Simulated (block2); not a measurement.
# InHF (SMILES [F][InH]): a chain of runs, part 4 of 4

block2 0.5.4. The steps go on from the part before.

**5. The singlet cation: the energy at DMRG/STO-6G (start occupation bias 0.1) (run 14)**

Contents of mol.xyz:

```xyz
3
FHIn
F      1.088400     0.989500     0.694300
In    -0.522500     0.355100    -0.244800
H     -0.576900    -1.409400    -0.462800
```

Contents of block2_dmrg.py:

```python
import numpy as np
from pyscf import gto, lo, scf
from pyblock2._pyscf.ao2mo import integrals as itg
from pyblock2.driver.core import DMRGDriver, SymmetryTypes

geom = "mol.xyz"
mol = gto.M(
    atom=geom,
    basis="sto-6g",
    charge=1,
    spin=0,
    verbose=4,
)
print("nao = %d" % (mol.nao))
mf = scf.RHF(mol)
mf.conv_tol = 1e-10
mf.max_cycle = 200
mf.kernel()
if not mf.converged:
    mf = mf.newton().run(mf.mo_coeff, mf.mo_occ)
print(f"E(SCF) = {mf.e_tot:.10f}")
# localise doubly occupied and virtual orbitals apart
mo = mf.mo_coeff.copy()
for a, b in ((19, 29), (29, 33)):
    if b - a > 1:
        mo[:, a:b] = lo.Boys(mol, mo[:, a:b]).kernel()
mf.mo_coeff = mo
ncas, n_elec, spin, ecore, h1e, g2e, orb_sym = itg.get_rhf_integrals(mf, ncore=19, ncas=14, pg_symm=False, g2e_symm=1)
drv = DMRGDriver(scratch="./tmp", symm_type=SymmetryTypes.SU2, stack_mem=1500 << 20, n_threads=1)
# order the orbitals along the chain
idx = drv.orbital_reordering(h1e, g2e, method="fiedler")
print("orbital order:", idx.tolist())
h1e = h1e[np.ix_(idx, idx)]
g2e = g2e[np.ix_(idx, idx, idx, idx)]
orb_sym = np.array(orb_sym)[idx]
drv.initialize_system(n_sites=ncas, n_elec=n_elec, spin=spin, orb_sym=orb_sym)
mpo = drv.get_qc_mpo(h1e=h1e, g2e=g2e, ecore=ecore, iprint=0)
occs = np.array([1.9] * 10 + [0.1] * 4)[idx]
mps = drv.get_random_mps(tag="GS", bond_dim=50, nroots=1, occs=occs)
bond_dims = [50] * 3 + [100] * 4
noises = [0.0001] * 3 + [1e-05] * 4 + [0]
thrds = [1e-07] * 7
e = drv.dmrg(mpo, mps, n_sweeps=13, tol=1e-07, bond_dims=bond_dims, noises=noises, thrds=thrds, iprint=2)
ms, dws, es = drv.get_dmrg_results()
print("discarded weight = %.3e" % (dws[-1]))
print(f"E(final) = {e:.10f}")
dm1 = drv.get_1pdm(mps)
print("NOONs =", np.round(np.linalg.eigvalsh(dm1)[::-1], 5).tolist())
c_act = mf.mo_coeff[:, 19:33][:, idx]
dm_ao = c_act @ dm1 @ c_act.T + 2 * mf.mo_coeff[:, :19] @ mf.mo_coeff[:, :19].T
print("dipole / D =", np.round(scf.hf.dip_moment(mol, dm_ao, verbose=0), 4).tolist())
print("largest bipartite entropy = %.4f" % (max(drv.get_bipartite_entanglement(mps))))
```

Launch:

```bash
$ python block2_dmrg.py
```

Output:

```text
[INPUT] verbose = 4
[INPUT] num. atoms = 3
[INPUT] num. electrons = 58
[INPUT] charge = 1
[INPUT] spin (= nelec alpha-beta = 2S) = 0
[INPUT] symmetry False subgroup None
[INPUT] Mole.unit = angstrom
[INPUT] Symbol           X                Y                Z      unit          X                Y                Z       unit  Magmom
[INPUT]  1 F      1.088400000000   0.989500000000   0.694300000000 AA    2.056777913977   1.869884000257   1.312036848286 Bohr   0.0
[INPUT]  2 In    -0.522500000000   0.355100000000  -0.244800000000 AA   -0.987381900085   0.671041746833  -0.462604955294 Bohr   0.0
[INPUT]  3 H     -0.576900000000  -1.409400000000  -0.462800000000 AA   -1.090183001262  -2.663379999962  -0.874565250449 Bohr   0.0

nuclear repulsion = 134.577512650394
number of shells = 15
number of NR pGTOs = 198
number of NR cGTOs = 33
basis = sto-6g
ecp = {}
CPU time:         0.49
nao = 33

******** <class 'pyscf.scf.hf.RHF'> ********
method = RHF
initial guess = minao
damping factor = 0
level_shift factor = 0
DIIS = <class 'pyscf.scf.diis.CDIIS'>
diis_start_cycle = 1
diis_space = 8
diis_damp = 0
SCF conv_tol = 1e-10
SCF conv_tol_grad = None
SCF max_cycles = 200
direct_scf = True
direct_scf_tol = 1e-13
chkfile to save SCF result = tmpsr402806
max_memory 1800 MB (current use 115 MB)
Set gradient conv threshold to 1e-05
Initial guess from minao.
init E= -5798.57460551422
  HOMO = -0.711880617188188  LUMO = -0.404500527382013  gap/eV = 8.36424
cycle= 1 E= -5811.8485221049  delta_E= -13.3  |g|= 0.427  |ddm|= 1.98
  HOMO = -0.396452414364051  LUMO = -0.180251737643725  gap/eV = 5.88312
cycle= 2 E= -5811.93022331938  delta_E= -0.0817  |g|= 0.28  |ddm|= 1.23
  HOMO = -0.593835687660432  LUMO = -0.167789422860008  gap/eV = 11.59331
cycle= 3 E= -5811.96468089956  delta_E= -0.0345  |g|= 0.0539  |ddm|= 0.493
  HOMO = -0.586877457250811  LUMO = -0.168114585553141  gap/eV = 11.39512
cycle= 4 E= -5811.96710044289  delta_E= -0.00242  |g|= 0.0186  |ddm|= 0.125
  HOMO = -0.58644385623538  LUMO = -0.165511731007451  gap/eV = 11.45415
cycle= 5 E= -5811.96770426065  delta_E= -0.000604  |g|= 0.00601  |ddm|= 0.0864
  HOMO = -0.585045095916049  LUMO = -0.165718396468789  gap/eV = 11.41046
cycle= 6 E= -5811.96778214897  delta_E= -7.79e-05  |g|= 0.00107  |ddm|= 0.0397
  HOMO = -0.585164787246259  LUMO = -0.165562613524601  gap/eV = 11.41796
cycle= 7 E= -5811.96778404801  delta_E= -1.9e-06  |g|= 0.000317  |ddm|= 0.00518
  HOMO = -0.585064353416103  LUMO = -0.165587205944203  gap/eV = 11.41455
cycle= 8 E= -5811.96778423787  delta_E= -1.9e-07  |g|= 0.000119  |ddm|= 0.00181
  HOMO = -0.58505067487958  LUMO = -0.165598748621049  gap/eV = 11.41387
cycle= 9 E= -5811.96778426454  delta_E= -2.67e-08  |g|= 3.48e-05  |ddm|= 0.000682
  HOMO = -0.58503646650392  LUMO = -0.165601568869179  gap/eV = 11.41340
cycle= 10 E= -5811.96778426671  delta_E= -2.17e-09  |g|= 9.83e-06  |ddm|= 0.000199
  HOMO = -0.585034589109306  LUMO = -0.16560247622493  gap/eV = 11.41333
cycle= 11 E= -5811.96778426692  delta_E= -2.18e-10  |g|= 1.97e-06  |ddm|= 6.17e-05
  HOMO = -0.585034438823957  LUMO = -0.165602287263152  gap/eV = 11.41333
cycle= 12 E= -5811.96778426691  delta_E= 1.82e-11  |g|= 6.54e-07  |ddm|= 7.24e-06
  HOMO = -0.585034519943868  LUMO = -0.165602256079699  gap/eV = 11.41333
Extra cycle  E= -5811.96778426693  delta_E= -2.73e-11  |g|= 3.11e-07  |ddm|= 1.6e-06
converged SCF energy = -5811.96778426693
E(SCF) = -5811.9677842669

******** <class 'pyscf.lo.boys.Boys'> ********
conv_tol = 1e-06
conv_tol_grad = None
max_cycle = 100
max_stepsize = 0.05
max_iters = 20
kf_interval = 5
kf_trust_region = 5
ah_start_tol = 1000000000.0
ah_start_cycle = 1
ah_level_shift = 0
ah_conv_tol = 1e-12
ah_lindep = 1e-14
ah_max_cycle = 40
ah_trust_region = 3
init_guess = atomic
algorithm = ciah
Set conv_tol_grad to 0.000316228
Init f(x)= 18.428837200823  |g|= 2.64585
macro= 1  f(x)= 17.424608601562  delta_f= -1.00423  |g|= 1.89426  3 KF 20 Hx
macro= 2  f(x)= 17.337023079769  delta_f= -0.0875855  |g|= 0.852878  3 KF 20 Hx
macro= 3  f(x)= 17.23232592611  delta_f= -0.104697  |g|= 1.16925  2 KF 4 Hx
macro= 4  f(x)= 17.219699406212  delta_f= -0.0126265  |g|= 0.032523  5 KF 23 Hx
macro= 5  f(x)= 17.21949314748  delta_f= -0.000206259  |g|= 0.0125512  4 KF 20 Hx
macro= 6  f(x)= 17.219462915328  delta_f= -3.02322e-05  |g|= 0.000717171  4 KF 20 Hx
macro= 7  f(x)= 17.219447165473  delta_f= -1.57499e-05  |g|= 0.000859647  3 KF 18 Hx
macro= 8  f(x)= 17.219446095329  delta_f= -1.07014e-06  |g|= 0.000196485  2 KF 12 Hx
macro= 9  f(x)= 17.219442523005  delta_f= -3.57232e-06  |g|= 0.000103503  2 KF 10 Hx
macro= 10  f(x)= 17.219440434763  delta_f= -2.08824e-06  |g|= 9.25388e-05  1 KF 2 Hx
macro= 11  f(x)= 17.219440406238  delta_f= -2.85246e-08  |g|= 4.51506e-05  1 KF 1 Hx
macro X = 11  f(x)= 17.219440406238  |g|= 4.51506e-05  22 intor 30 KF 150 Hx

******** <class 'pyscf.lo.boys.Boys'> ********
conv_tol = 1e-06
conv_tol_grad = None
max_cycle = 100
max_stepsize = 0.05
max_iters = 20
kf_interval = 5
kf_trust_region = 5
ah_start_tol = 1000000000.0
ah_start_cycle = 1
ah_level_shift = 0
ah_conv_tol = 1e-12
ah_lindep = 1e-14
ah_max_cycle = 40
ah_trust_region = 3
init_guess = atomic
algorithm = ciah
Set conv_tol_grad to 0.000316228
Init f(x)= 36.761926200439  |g|= 6.4822
[... 30 lines left out ...]
 --> Site =    2-   3 .. Mmps =    4 Ndav =   2 E =  -5811.9678472218 Error = 0.00e+00 FLOPS = 2.51e+08 Tdav = 0.00 T = 0.01
[... 2 lines left out ...]
 --> Site =    5-   6 .. Mmps =   45 Ndav =   7 E =  -5811.9861704187 Error = 0.00e+00 FLOPS = 2.07e+09 Tdav = 0.00 T = 0.02
[... 2 lines left out ...]
 --> Site =    8-   9 .. Mmps =   50 Ndav =   8 E =  -5811.9962333205 Error = 5.20e-09 FLOPS = 2.27e+09 Tdav = 0.01 T = 0.04
[... 2 lines left out ...]
 --> Site =   11-  12 .. Mmps =   50 Ndav =   9 E =  -5812.0403505038 Error = 3.64e-18 FLOPS = 1.16e+09 Tdav = 0.00 T = 0.01
[... 11 lines left out ...]
 <-- Site =   11-  12 .. Mmps =    9 Ndav =   6 E =  -5812.0413458021 Error = 0.00e+00 FLOPS = 1.25e+09 Tdav = 0.00 T = 0.01
[... 2 lines left out ...]
 <-- Site =    8-   9 .. Mmps =   50 Ndav =  12 E =  -5812.0525032327 Error = 3.17e-06 FLOPS = 3.63e+09 Tdav = 0.07 T = 0.11
[... 2 lines left out ...]
 <-- Site =    5-   6 .. Mmps =   50 Ndav =   4 E =  -5812.0578820027 Error = 4.42e-07 FLOPS = 2.84e+09 Tdav = 0.01 T = 0.07
[... 2 lines left out ...]
 <-- Site =    2-   3 .. Mmps =   50 Ndav =   3 E =  -5812.0580349336 Error = 3.79e-14 FLOPS = 1.17e+09 Tdav = 0.00 T = 0.02
[... 11 lines left out ...]
 --> Site =    0-   1 .. Mmps =    3 Ndav =   1 E =  -5812.0580863426 Error = 0.00e+00 FLOPS = 3.13e+08 Tdav = 0.00 T = 0.00
[... 2 lines left out ...]
 --> Site =    3-   4 .. Mmps =   41 Ndav =   2 E =  -5812.0580938907 Error = 0.00e+00 FLOPS = 2.43e+09 Tdav = 0.00 T = 0.02
[... 2 lines left out ...]
 --> Site =    6-   7 .. Mmps =   50 Ndav =   3 E =  -5812.0581584404 Error = 3.86e-06 FLOPS = 3.50e+09 Tdav = 0.04 T = 0.23
[... 2 lines left out ...]
 --> Site =    9-  10 .. Mmps =   50 Ndav =   9 E =  -5812.0597090077 Error = 2.72e-06 FLOPS = 2.91e+09 Tdav = 0.02 T = 0.05
[... 2 lines left out ...]
 --> Site =   12-  13 .. Mmps =   31 Ndav =   1 E =  -5812.0598073753 Error = 1.20e-20 FLOPS = 3.01e+08 Tdav = 0.00 T = 0.01
[... 11 lines left out ...]
 <-- Site =   10-  11 .. Mmps =   34 Ndav =   3 E =  -5812.0598080183 Error = 0.00e+00 FLOPS = 1.97e+09 Tdav = 0.00 T = 0.02
[... 2 lines left out ...]
 <-- Site =    7-   8 .. Mmps =  100 Ndav =   4 E =  -5812.0598929198 Error = 3.56e-07 FLOPS = 3.91e+09 Tdav = 0.09 T = 0.32
[... 2 lines left out ...]
 <-- Site =    4-   5 .. Mmps =  100 Ndav =   2 E =  -5812.0599051728 Error = 1.14e-09 FLOPS = 3.76e+09 Tdav = 0.03 T = 0.12
[... 2 lines left out ...]
 <-- Site =    1-   2 .. Mmps =   60 Ndav =   1 E =  -5812.0599052185 Error = 1.15e-19 FLOPS = 1.14e+09 Tdav = 0.00 T = 0.04
[... 11 lines left out ...]
 --> Site =    1-   2 .. Mmps =   10 Ndav =   1 E =  -5812.0599052185 Error = 0.00e+00 FLOPS = 1.46e+09 Tdav = 0.00 T = 0.03
[... 2 lines left out ...]
 --> Site =    4-   5 .. Mmps =  100 Ndav =   1 E =  -5812.0599052185 Error = 2.38e-11 FLOPS = 3.65e+09 Tdav = 0.02 T = 0.12
[... 2 lines left out ...]
 --> Site =    7-   8 .. Mmps =  100 Ndav =   3 E =  -5812.0599073594 Error = 6.62e-07 FLOPS = 4.22e+09 Tdav = 0.15 T = 0.59
[... 2 lines left out ...]
 --> Site =   10-  11 .. Mmps =  100 Ndav =   2 E =  -5812.0599096711 Error = 6.21e-10 FLOPS = 2.44e+09 Tdav = 0.00 T = 0.05
[... 11 lines left out ...]
 <-- Site =   12-  13 .. Mmps =    3 Ndav =   1 E =  -5812.0599096711 Error = 0.00e+00 FLOPS = 6.95e+08 Tdav = 0.00 T = 0.00
[... 2 lines left out ...]
 <-- Site =    9-  10 .. Mmps =  100 Ndav =   2 E =  -5812.0599097778 Error = 8.10e-10 FLOPS = 3.41e+09 Tdav = 0.01 T = 0.07
[... 2 lines left out ...]
 <-- Site =    6-   7 .. Mmps =  100 Ndav =   2 E =  -5812.0599113502 Error = 7.16e-07 FLOPS = 4.26e+09 Tdav = 0.12 T = 0.58
 <-- Site =    5-   6 .. Mmps =  100 Ndav =   2 E =  -5812.0599101075 Error = 8.46e-08 FLOPS = 4.20e+09 Tdav = 0.09 T = 0.28
 <-- Site =    4-   5 .. Mmps =  100 Ndav =   1 E =  -5812.0599099293 Error = 1.10e-09 FLOPS = 3.67e+09 Tdav = 0.02 T = 0.14
 <-- Site =    3-   4 .. Mmps =  100 Ndav =   1 E =  -5812.0599099282 Error = 5.65e-11 FLOPS = 3.11e+09 Tdav = 0.00 T = 0.07
 <-- Site =    2-   3 .. Mmps =  100 Ndav =   1 E =  -5812.0599099282 Error = 4.96e-14 FLOPS = 2.03e+09 Tdav = 0.00 T = 0.05
 <-- Site =    1-   2 .. Mmps =   66 Ndav =   1 E =  -5812.0599099282 Error = 8.68e-20 FLOPS = 1.37e+09 Tdav = 0.00 T = 0.04
 <-- Site =    0-   1 .. Mmps =   16 Ndav =   1 E =  -5812.0599099282 Error = 4.90e-20 FLOPS = 5.32e+08 Tdav = 0.00 T = 0.01
[... 8 lines left out ...]
Sweep =    6 | Direction =  forward | Bond dimension =  100 | Noise =  1.00e-05 | Dav threshold =  1.00e-07
 --> Site =    0-   1 .. Mmps =    3 Ndav =   1 E =  -5812.0599099282 Error = 0.00e+00 FLOPS = 4.63e+08 Tdav = 0.00 T = 0.00
 --> Site =    1-   2 .. Mmps =   10 Ndav =   1 E =  -5812.0599099282 Error = 0.00e+00 FLOPS = 1.46e+09 Tdav = 0.00 T = 0.03
 --> Site =    2-   3 .. Mmps =   31 Ndav =   1 E =  -5812.0599099282 Error = 0.00e+00 FLOPS = 2.11e+09 Tdav = 0.00 T = 0.03
 --> Site =    3-   4 .. Mmps =   80 Ndav =   1 E =  -5812.0599099282 Error = 0.00e+00 FLOPS = 3.12e+09 Tdav = 0.00 T = 0.06
 --> Site =    4-   5 .. Mmps =  100 Ndav =   1 E =  -5812.0599099282 Error = 1.94e-11 FLOPS = 3.63e+09 Tdav = 0.02 T = 0.12
 --> Site =    5-   6 .. Mmps =  100 Ndav =   2 E =  -5812.0599101071 Error = 5.05e-08 FLOPS = 4.19e+09 Tdav = 0.09 T = 0.27
 --> Site =    6-   7 .. Mmps =  100 Ndav =   2 E =  -5812.0599113736 Error = 6.89e-07 FLOPS = 4.15e+09 Tdav = 0.13 T = 0.59
 --> Site =    7-   8 .. Mmps =  100 Ndav =   3 E =  -5812.0599113864 Error = 6.86e-07 FLOPS = 4.25e+09 Tdav = 0.15 T = 0.59
 --> Site =    8-   9 .. Mmps =  100 Ndav =   3 E =  -5812.0599112694 Error = 4.67e-07 FLOPS = 4.10e+09 Tdav = 0.08 T = 0.23
 --> Site =    9-  10 .. Mmps =  100 Ndav =   2 E =  -5812.0599099265 Error = 5.22e-08 FLOPS = 3.41e+09 Tdav = 0.01 T = 0.09
 --> Site =   10-  11 .. Mmps =  100 Ndav =   1 E =  -5812.0599098127 Error = 6.19e-10 FLOPS = 2.34e+09 Tdav = 0.00 T = 0.05
 --> Site =   11-  12 .. Mmps =  100 Ndav =   1 E =  -5812.0599098127 Error = 3.97e-18 FLOPS = 1.37e+09 Tdav = 0.00 T = 0.03
 --> Site =   12-  13 .. Mmps =   52 Ndav =   1 E =  -5812.0599098127 Error = 4.39e-21 FLOPS = 6.99e+08 Tdav = 0.00 T = 0.02
Time elapsed =      9.990 | E =   -5812.0599113864 | DE = -3.62e-08 | DW = 6.89124e-07
Time sweep =        2.111 | 1.92 GFLOP/SWP
 | Dmem = 2.50 MB (8%) | Imem = 91.1 KB (97%) | Hmem = 53.3 MB | Wmem = 104 KB | Pmem = 936 KB
 | Tread = 0.027 | Twrite = 0.014 | Tfpread = 0.026 | Tfpwrite = 0.012 | Tmporead = 0.000
 | data = 11.9 MB | cpsd = 9.57 MB | Tasync = 0.000
 | Trot = 0.085 | Tctr = 0.001 | Tint = 0.001 | Tmid = 0.000 | Tdctr = 0.015 | Tdiag = 0.010 | Tinfo = 0.025
 | Teff = 1.289 | Tprt = 0.119 | Teig = 0.501 | Tblk = 1.982 | Tmve = 0.128 | Tdm = 0.007 | Tsplt = 0.013 | Tsvd = 0.000 | Torth = 0.000

Sweep =    7 | Direction = backward | Bond dimension =  100 | Noise =  0.00e+00 | Dav threshold =  1.00e-08
 <-- Site =   12-  13 .. Mmps =    3 Ndav =   1 E =  -5812.0599098127 Error = 0.00e+00 FLOPS = 6.53e+08 Tdav = 0.00 T = 0.00
 <-- Site =   11-  12 .. Mmps =   10 Ndav =   1 E =  -5812.0599098127 Error = 0.00e+00 FLOPS = 1.40e+09 Tdav = 0.00 T = 0.02
 <-- Site =   10-  11 .. Mmps =   35 Ndav =   2 E =  -5812.0599098154 Error = 0.00e+00 FLOPS = 2.26e+09 Tdav = 0.00 T = 0.04
 <-- Site =    9-  10 .. Mmps =  100 Ndav =   3 E =  -5812.0599099280 Error = 5.25e-10 FLOPS = 3.44e+09 Tdav = 0.02 T = 0.07
 <-- Site =    8-   9 .. Mmps =  100 Ndav =   4 E =  -5812.0599112803 Error = 2.85e-07 FLOPS = 4.14e+09 Tdav = 0.11 T = 0.22
 <-- Site =    7-   8 .. Mmps =  100 Ndav =   4 E =  -5812.0599116263 Error = 5.68e-07 FLOPS = 4.25e+09 Tdav = 0.20 T = 0.59
 <-- Site =    6-   7 .. Mmps =  100 Ndav =   3 E =  -5812.0599118035 Error = 6.54e-07 FLOPS = 4.29e+09 Tdav = 0.19 T = 0.60
 <-- Site =    5-   6 .. Mmps =  100 Ndav =   2 E =  -5812.0599105875 Error = 4.33e-08 FLOPS = 4.24e+09 Tdav = 0.10 T = 0.26
 <-- Site =    4-   5 .. Mmps =  100 Ndav =   2 E =  -5812.0599104656 Error = 6.45e-11 FLOPS = 3.85e+09 Tdav = 0.04 T = 0.15
 <-- Site =    3-   4 .. Mmps =   73 Ndav =   1 E =  -5812.0599104653 Error = 2.10e-20 FLOPS = 3.34e+09 Tdav = 0.01 T = 0.07
 <-- Site =    2-   3 .. Mmps =   32 Ndav =   1 E =  -5812.0599104653 Error = 3.18e-20 FLOPS = 2.22e+09 Tdav = 0.00 T = 0.03
 <-- Site =    1-   2 .. Mmps =   11 Ndav =   1 E =  -5812.0599104653 Error = 1.25e-20 FLOPS = 7.33e+08 Tdav = 0.00 T = 0.01
 <-- Site =    0-   1 .. Mmps =    5 Ndav =   1 E =  -5812.0599104653 Error = 3.86e-21 FLOPS = 2.96e+07 Tdav = 0.00 T = 0.00
Time elapsed =     12.063 | E =   -5812.0599118035 | DE = -4.17e-07 | DW = 6.54044e-07
Time sweep =        2.072 | 2.58 GFLOP/SWP
 | Dmem = 2.51 MB (8%) | Imem = 91.1 KB (97%) | Hmem = 53.1 MB | Wmem = 103 KB | Pmem = 0 B
 | Tread = 0.014 | Twrite = 0.012 | Tfpread = 0.013 | Tfpwrite = 0.011 | Tmporead = 0.000
 | data = 10.4 MB | cpsd = 8.21 MB | Tasync = 0.000
 | Trot = 0.076 | Tctr = 0.000 | Tint = 0.001 | Tmid = 0.000 | Tdctr = 0.001 | Tdiag = 0.010 | Tinfo = 0.009
 | Teff = 1.240 | Tprt = 0.000 | Teig = 0.666 | Tblk = 1.970 | Tmve = 0.102 | Tdm = 0.001 | Tsplt = 0.011 | Tsvd = 0.000 | Torth = 0.000

Sweep =    8 | Direction =  forward | Bond dimension =  100 | Noise =  0.00e+00 | Dav threshold =  1.00e-08
 --> Site =    0-   1 .. Mmps =    3 Ndav =   1 E =  -5812.0599104653 Error = 0.00e+00 FLOPS = 2.95e+07 Tdav = 0.00 T = 0.00
 --> Site =    1-   2 .. Mmps =   10 Ndav =   1 E =  -5812.0599104653 Error = 0.00e+00 FLOPS = 6.68e+08 Tdav = 0.00 T = 0.01
 --> Site =    2-   3 .. Mmps =   31 Ndav =   1 E =  -5812.0599104653 Error = 0.00e+00 FLOPS = 2.28e+09 Tdav = 0.00 T = 0.02
 --> Site =    3-   4 .. Mmps =   68 Ndav =   1 E =  -5812.0599104653 Error = 2.13e-26 FLOPS = 3.43e+09 Tdav = 0.01 T = 0.05
 --> Site =    4-   5 .. Mmps =  100 Ndav =   1 E =  -5812.0599104653 Error = 7.79e-24 FLOPS = 3.73e+09 Tdav = 0.02 T = 0.11
 --> Site =    5-   6 .. Mmps =  100 Ndav =   2 E =  -5812.0599105955 Error = 4.46e-08 FLOPS = 4.32e+09 Tdav = 0.09 T = 0.24
 --> Site =    6-   7 .. Mmps =  100 Ndav =   3 E =  -5812.0599118246 Error = 6.53e-07 FLOPS = 4.31e+09 Tdav = 0.18 T = 0.60
 --> Site =    7-   8 .. Mmps =  100 Ndav =   3 E =  -5812.0599117382 Error = 5.62e-07 FLOPS = 4.21e+09 Tdav = 0.15 T = 0.56
 --> Site =    8-   9 .. Mmps =  100 Ndav =   4 E =  -5812.0599115113 Error = 2.86e-07 FLOPS = 4.10e+09 Tdav = 0.11 T = 0.24
 --> Site =    9-  10 .. Mmps =  100 Ndav =   2 E =  -5812.0599104591 Error = 5.94e-10 FLOPS = 3.46e+09 Tdav = 0.01 T = 0.08
 --> Site =   10-  11 .. Mmps =  100 Ndav =   1 E =  -5812.0599104547 Error = 3.44e-20 FLOPS = 2.46e+09 Tdav = 0.00 T = 0.05
 --> Site =   11-  12 .. Mmps =   76 Ndav =   1 E =  -5812.0599104547 Error = 3.49e-20 FLOPS = 1.50e+09 Tdav = 0.00 T = 0.03
 --> Site =   12-  13 .. Mmps =   38 Ndav =   1 E =  -5812.0599104547 Error = 5.98e-24 FLOPS = 5.65e+08 Tdav = 0.00 T = 0.01
Time elapsed =     14.084 | E =   -5812.0599118246 | DE = -2.11e-08 | DW = 6.52660e-07
Time sweep =        2.021 | 2.27 GFLOP/SWP
 | Dmem = 2.51 MB (8%) | Imem = 91.1 KB (97%) | Hmem = 52.6 MB | Wmem = 103 KB | Pmem = 0 B
 | Tread = 0.025 | Twrite = 0.013 | Tfpread = 0.024 | Tfpwrite = 0.011 | Tmporead = 0.000
 | data = 11.5 MB | cpsd = 9.28 MB | Tasync = 0.000
 | Trot = 0.081 | Tctr = 0.001 | Tint = 0.001 | Tmid = 0.000 | Tdctr = 0.015 | Tdiag = 0.010 | Tinfo = 0.025
 | Teff = 1.250 | Tprt = 0.000 | Teig = 0.583 | Tblk = 1.897 | Tmve = 0.123 | Tdm = 0.001 | Tsplt = 0.013 | Tsvd = 0.000 | Torth = 0.000

discarded weight = 6.527e-07
E(final) = -5812.0599118246
NOONs = [1.99984, 1.99982, 1.99982, 1.99953, 1.99946, 1.99882, 1.97427, 1.96548, 1.93113, 1.88221, 0.13736, 0.03991, 0.03983, 0.03253]
dipole / D = [-3.3098, 3.1464, -1.4546]
largest bipartite entropy = 0.6641
```

It took 17 s on 1 thread of Arm Neoverse V2, shared host; peak memory 0.32 GiB.

**6. All runs side by side**

```csv
run,level,bond dimension,bond dims,partner,energy (Eh),dipole moment (D),wall time
1,DMRG/STO-6G (start occupation bias 0.3),5,"(4, 5)",base,not converged,–,26 s
2,DMRG/STO-6G (start occupation bias 0.3),10,"(5, 10)",base,-5812.197148,1.37,4.8 s
3,DMRG/STO-6G (start occupation bias 0.3),20,"(10, 20)",base,-5812.203458,1.23,5.1 s
4,DMRG/STO-6G (start occupation bias 0.3),35,"(17, 35)",base,not converged,–,9.3 s
5,DMRG/STO-6G (start occupation bias 0.3),50,"(25, 50)",base,-5812.204968,1.22,8.4 s
6,DMRG/STO-6G (start occupation bias 0.3),75,"(37, 75)",base,-5812.205002,1.22,12 s
7,DMRG/STO-6G (start occupation bias 0.3),100,"(50, 100)",base,-5812.205010,1.22,17 s
9,DMRG/STO-6G (start occupation bias 0.1),10,"(5, 10)",cation,not converged,–,4.8 s
10,DMRG/STO-6G (start occupation bias 0.1),20,"(10, 20)",cation,-5812.058810,–,5.7 s
11,DMRG/STO-6G (start occupation bias 0.1),35,"(17, 35)",cation,-5812.059704,–,6.9 s
12,DMRG/STO-6G (start occupation bias 0.1),50,"(25, 50)",cation,-5812.059865,–,7.5 s
13,DMRG/STO-6G (start occupation bias 0.1),75,"(37, 75)",cation,-5812.059902,–,11 s
14,DMRG/STO-6G (start occupation bias 0.1),100,"(50, 100)",cation,-5812.059912,–,17 s
```

Convergence of the total energy of doublet InHF with the bond dimension, against the last point:

```csv
bond dimension,from the last (mEh),wall time
10,+7.862,4.8 s
20,+1.552,5.1 s
50,+0.042,8.4 s
75,+0.008,12 s
100,+0.000,17 s
```

Convergence of the dipole moment (of the density that the program reports) of doublet InHF with the bond dimension, against the last point:

```csv
bond dimension,from the last (D),wall time
10,+0.1554,4.8 s
20,+0.0124,5.1 s
50,+0.0005,8.4 s
75,+0.0001,12 s
100,+0.0000,17 s
```

**7. Results**

The summary covers parts 1 to 4.

| quantity | value |
| --- | --- |
| singlet cation, run 14: total energy | -5812.05991 Eh |

What this shows: For the total energy of doublet InHF to stay within 5 mEh of the last point, 20 is the first point of the series from which all later ones do (5.1 s against 17 s). For the total energy of doublet InHF to stay within 1 mEh of the last point, 50 is the first point of the series from which all later ones do (8.4 s against 17 s). For the dipole moment (of the density that the program reports) of doublet InHF to stay within 0.05 D of the last point, 20 is the first point of the series from which all later ones do (5.1 s against 17 s). For the dipole moment (of the density that the program reports) of doublet InHF to stay within 0.01 D of the last point, 50 is the first point of the series from which all later ones do (8.4 s against 17 s). In runs 2, 3, 5, 6, 7, 10, 11, 12 and more the basis is minimal, so the values are rough. In runs 2, 3, 5, 6, 7, 10, 11, 12 and more relativity is left out where basis or elements ask for it. All runs together took 2.3 min, the longest 26 s. 3 of the 13 runs did not end normally.
